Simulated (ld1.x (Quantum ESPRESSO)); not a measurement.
# Pseudopotential generation for Cs: PAW, PBE

Task: generate the file, and judge it by its errors in other configurations, its logarithmic derivatives, its ghosts and its cutoff.

The numbers are computed with ld1.x (Quantum ESPRESSO) 7.5 (PBE, scalar-relativistic, spin-unpolarised reference atom).

1 further run of the same task is left out (it didn't finish).

### Step 1. The design

The settings as typed:

```json
{"element": "caesium (Cs, Z = 55)", "type": "PAW", "frozen core": "[Kr] 4d10", "valence charge": "9", "reference configuration": "5s2 5p6 5d0 6s0.5 6p0 (charge +0.5)", "partial waves": "5s (bound): rcut 2.20, rcutus 2.65 bohr; 6s (bound): rcut 2.20, rcutus 2.65 bohr; 5p (bound): rcut 2.80, rcutus 3.40 bohr; 6p (bound, empty): rcut 2.80, rcutus 3.40 bohr; 5d (bound, empty): rcut 2.80, rcutus 3.80 bohr; 5d channel at 1.15 Ry: rcut 2.80, rcutus 3.80 bohr", "local potential": "all-electron potential smoothed inside 3.55 bohr (lloc = -1)", "core correction": "Bessel-smoothed model core, default radius (core density twice the valence density)", "augmentation charge": "BESSEL, radius 2.05 bohr"}
```

An earlier all-electron run gives the scale for the radii.

All-electron outer shells of the reference configuration (PBE, scalar-relativistic, ld1.x):

```csv
shell,level (eV),outermost node (bohr),outermost maximum (bohr)
4p,-163.25,0.36,0.67
4d,-76.69,0.33,0.72
5s,-29.16,0.82,1.54
5p,-15.93,0.89,1.79
6s,-3.83,2.10,4.45
5d,-2.24,1.05,3.02
6p,-2.13,2.57,6.01
```

### Step 2. Generation

The input, Cs.in:

```
 &input
   title='Cs', zed=55., rel=1, dft='PBE', iswitch=3,
   config='[Xe] 5d0 6s0.5 6p0',
   nld=3, rlderiv=4.10, eminld=-4.0, emaxld=5.0, deld=0.02
 /
 &inputp
   pseudotype=3, lpaw=.true., tm=.true., lloc=-1, rcloc=3.55,
   nlcc=.true., new_core_ps=.true.,
   which_augfun='BESSEL', rmatch_augfun=2.05,
   file_pseudopw='Cs.UPF', file_wfcaegen='ae.wfc', file_wfcncgen='nc.wfc', file_beta='beta', file_chi='chi', file_wfcusgen='us.wfc'
 /
6
5S  1  0   2.00   0.00  2.20  2.65  0.0
6S  2  0   0.50   0.00  2.20  2.65  0.0
5P  2  1   6.00   0.00  2.80  3.40  0.0
6P  3  1   0.00   0.00  2.80  3.40  0.0
5D  3  2   0.00   0.00  2.80  3.80  0.0
5D  3  2   0.00   1.15  2.80  3.80  0.0
 &test
   configts(1)='5s2 5p6 5d0 6s0.5 6p0'
 /
```

Command:

```console
$ ld1.x < Cs.in > Cs.out
```

What the program wrote to Cs.out (without the banner and most projector matrices):

```text
     Program LD1 v.7.5
     --------------------------- All-electron run ----------------------------

     Cs
     scalar relativistic calculation

     atomic number is 55.00
     dft =PBE   lsd =0 sic =0 latt =0  beta=0.20 tr2=1.0E-14
     Exchange-correlation= PBE
                           (   1   4   3   4   0   0   0)
     mesh =1251 r(mesh) = 101.25750 a.u. xmin = -7.00 dx = 0.01250
     1 Ry =  13.60569312 eV, c = 137.03599908

     n l     nl                  e(Ry)          e(Ha)          e(eV)
     1 0     1S 1( 2.00)     -2631.4429     -1315.7214    -35802.6039
     2 0     2S 1( 2.00)      -412.9188      -206.4594     -5618.0469
     2 1     2P 1( 6.00)      -370.4134      -185.2067     -5039.7308
     3 0     3S 1( 2.00)       -85.9858       -42.9929     -1169.8970
     3 1     3P 1( 6.00)       -72.3092       -36.1546      -983.8167
     4 0     4S 1( 2.00)       -16.3707        -8.1853      -222.7341
     4 1     4P 1( 6.00)       -11.9988        -5.9994      -163.2523
     3 2     3D 1(10.00)       -52.2410       -26.1205      -710.7756
     5 0     5S 1( 2.00)        -2.1432        -1.0716       -29.1594
     5 1     5P 1( 6.00)        -1.1706        -0.5853       -15.9271
     4 2     4D 1(10.00)        -5.6365        -2.8183       -76.6887
     5 2     5D 1( 0.00)        -0.1644        -0.0822        -2.2364
     6 0     6S 1( 0.50)        -0.2818        -0.1409        -3.8339
     6 1     6P 1( 0.00)        -0.1568        -0.0784        -2.1340

     final scf error:  9.1E-15 reached in  21 iterations

     Etot =  -15573.759516 Ry,   -7786.879758 Ha, -211891.792741 eV

     Ekin =   16409.236743 Ry,    8204.618372 Ha,  223259.039514 eV
     Encl =  -37678.221943 Ry,  -18839.110971 Ha, -512638.325175 eV
     Eh   =    6079.118475 Ry,    3039.559237 Ha,   82710.620424 eV
     Exc  =    -383.892791 Ry,    -191.946395 Ha,   -5223.127505 eV

     normalization and overlap integrals

     s(1S/1S) =  1.000000  <r> =   0.0261  <r2> =    0.0009  r(max) =   0.0169
     s(2S/2S) =  1.000000  <r> =   0.1121  <r2> =    0.0148  r(max) =   0.0947
     s(2P/2P) =  1.000000  <r> =   0.0982  <r2> =    0.0118  r(max) =   0.0765
     s(3S/3S) =  1.000000  <r> =   0.2990  <r2> =    0.1022  r(max) =   0.2739
     s(3P/3P) =  1.000000  <r> =   0.2970  <r2> =    0.1023  r(max) =   0.2672
     s(4S/4S) =  1.000000  <r> =   0.6947  <r2> =    0.5447  r(max) =   0.6409
     s(4P/4P) =  1.000000  <r> =   0.7394  <r2> =    0.6221  r(max) =   0.6738
     s(3D/3D) =  1.000000  <r> =   0.2736  <r2> =    0.0884  r(max) =   0.2215
     s(5S/5S) =  1.000000  <r> =   1.7403  <r2> =    3.4145  r(max) =   1.5375
     s(5P/5P) =  1.000000  <r> =   2.0813  <r2> =    4.9421  r(max) =   1.7863
     s(4D/4D) =  1.000000  <r> =   0.8366  <r2> =    0.8151  r(max) =   0.7172
     s(5D/5D) =  1.000000  <r> =   4.5015  <r2> =   25.0879  r(max) =   3.0197
     s(6S/6S) =  1.000000  <r> =   5.2111  <r2> =   30.7532  r(max) =   4.4489
     s(6P/6P) =  1.000000  <r> =   7.0113  <r2> =   55.5805  r(max) =   6.0054

     ------------------------ End of All-electron run ------------------------

     --------------------- Generating PAW atomic setup --------------------

      Generating local potential from pseudized AE potential:
      Matching radius rcloc =   3.5500

      Local pseudo, rcloc= 3.553 Estimated cut-off energy=     1.89 Ry

      Computing core charge for nlcc:

       r > 1.26 : true rho core
      Core charge pseudized with two Bessel functions
      Integrated core pseudo-charge :  19.21
      Wfc-us  5S rcutus= 2.632  Estimated cut-off energy=     7.81 Ry
      Wfc-us  6S rcutus= 2.632  Estimated cut-off energy=    15.48 Ry
      Wfc-us  5P rcutus= 3.379  Estimated cut-off energy=     7.48 Ry
      Wfc-us  6P rcutus= 3.379  Estimated cut-off energy=    13.93 Ry
      Wfc-us  5D rcutus= 3.829  Estimated cut-off energy=     7.67 Ry
      Wfc-us  5D rcutus= 3.829  Estimated cut-off energy=    14.77 Ry

     Required augmentation: BESSEL   radius:    2.050000
     Suggested rho cutoff for augmentation:  23.05 Ry

     Estimated PAW energy = -415.591796 Ryd

     The PAW screened D coefficients
     0.53790     0.33203     0.00000     0.00000     0.00000     0.00000
     0.33203     0.09661     0.00000     0.00000     0.00000     0.00000
     0.00000     0.00000    -0.64903    -0.01810     0.00000     0.00000
     0.00000     0.00000    -0.01810    -0.09586     0.00000     0.00000
     0.00000     0.00000     0.00000     0.00000    -0.07150    -0.04175
     0.00000     0.00000     0.00000     0.00000    -0.04175    -0.66883

     The PAW descreened D coefficients (US)
    -1.09025    -0.44008     0.00000     0.00000     0.00000     0.00000
    -0.44008    -0.25556     0.00000     0.00000     0.00000     0.00000
     0.00000     0.00000     0.15209    -0.36789     0.00000     0.00000
     0.00000     0.00000    -0.36789    -0.45822     0.00000     0.00000
     0.00000     0.00000     0.00000     0.00000     0.13484    -0.32617
     0.00000     0.00000     0.00000     0.00000    -0.32617    -1.76934

     ------------------- End of pseudopotential generation -------------------

     [... the all-electron block is printed once more ...]


     Computing logarithmic derivative in   4.10184
     Computing logarithmic derivative in   4.10184
     Computing the partial wave expansion
     R is outside the sphere for l=    0 j= 0.00
     R is outside the sphere for l=    0 j= 0.00
     R is outside the sphere for l=    1 j= 0.00
     R is outside the sphere for l=    1 j= 0.00
     R is outside the sphere for l=    2 j= 0.00
     R is outside the sphere for l=    2 j= 0.00

     ---------------------- Testing the pseudopotential ----------------------

     Cs
     scalar relativistic calculation

     atomic number is 55.00   valence charge is  9.00
     dft = SLA  PW   PBX  PBC   lsd =0 sic =0 latt =0  beta=0.20 tr2=1.0E-14
     mesh =1251 r(mesh) = 101.25750 xmin = -7.00 dx = 0.01250

     n l     nl             e AE (Ry)        e PS (Ry)    De AE-PS (Ry)
     1 0     5S   1( 2.00)       -2.14318       -2.14317       -0.00001
     2 1     5P   1( 6.00)       -1.17062       -1.17061       -0.00001
     3 2     5D   1( 0.00)       -0.16437       -0.16437       -0.00000
     2 0     6S   1( 0.50)       -0.28179       -0.28179       -0.00000
     3 1     6P   1( 0.00)       -0.15685       -0.15685       -0.00000

     eps = 8.5E-15  iter =  4

     Etot =  -15573.759516 Ry,   -7786.879758 Ha, -211891.792741 eV
     Etotps =  -415.591794 Ry,    -207.795897 Ha,   -5654.414415 eV

     Ekin =      73.063384 Ry,      36.531692 Ha,     994.077987 eV
     Encl =    -135.476583 Ry,     -67.738291 Ha,   -1843.252814 eV
     Ehrt =      30.714216 Ry,      15.357108 Ha,     417.888193 eV
     Ecxc =    -383.892811 Ry,    -191.946406 Ha,   -5223.127781 eV
     (Ecc =     -46.200096 Ry,     -23.100048 Ha,    -628.584323 eV)

     ---------------------- End of pseudopotential test ----------------------
```

It took 2.1 s on 1 thread, shared host. (Generation and the later configuration tests together.)

All-electron and pseudo partial waves u(r) = r·R(r), from the program's wave files:

| r (bohr) | 5d AE | 5d PS |
| --- | --- | --- |
| 0.190 | 0.1084 | 0.0006 |
| 0.380 | -0.0573 | 0.0047 |
| 0.570 | -0.1725 | 0.0155 |
| 0.760 | -0.1516 | 0.0350 |
| 0.950 | -0.0601 | 0.0643 |
| 1.140 | 0.0494 | 0.1031 |
| 1.330 | 0.1524 | 0.1498 |
| 1.520 | 0.2401 | 0.2018 |
| 1.710 | 0.3107 | 0.2560 |
| 1.900 | 0.3650 | 0.3088 |
| 2.090 | 0.4052 | 0.3570 |
| 2.280 | 0.4337 | 0.3979 |
| 2.470 | 0.4527 | 0.4299 |
| 2.660 | 0.4644 | 0.4524 |
| 2.850 | 0.4703 | 0.4658 |
| 3.040 | 0.4719 | 0.4713 |
| 3.230 | 0.4703 | 0.4710 |
| 3.420 | 0.4662 | 0.4668 |
| 3.610 | 0.4602 | 0.4603 |
| 3.800 | 0.4526 | 0.4526 |
| 3.990 | 0.4439 | 0.4439 |
| 4.180 | 0.4343 | 0.4343 |
| 4.370 | 0.4239 | 0.4239 |
| 4.560 | 0.4129 | 0.4129 |
| 4.750 | 0.4015 | 0.4015 |
| 4.940 | 0.3897 | 0.3897 |

(Continued in part 2 of 2.)
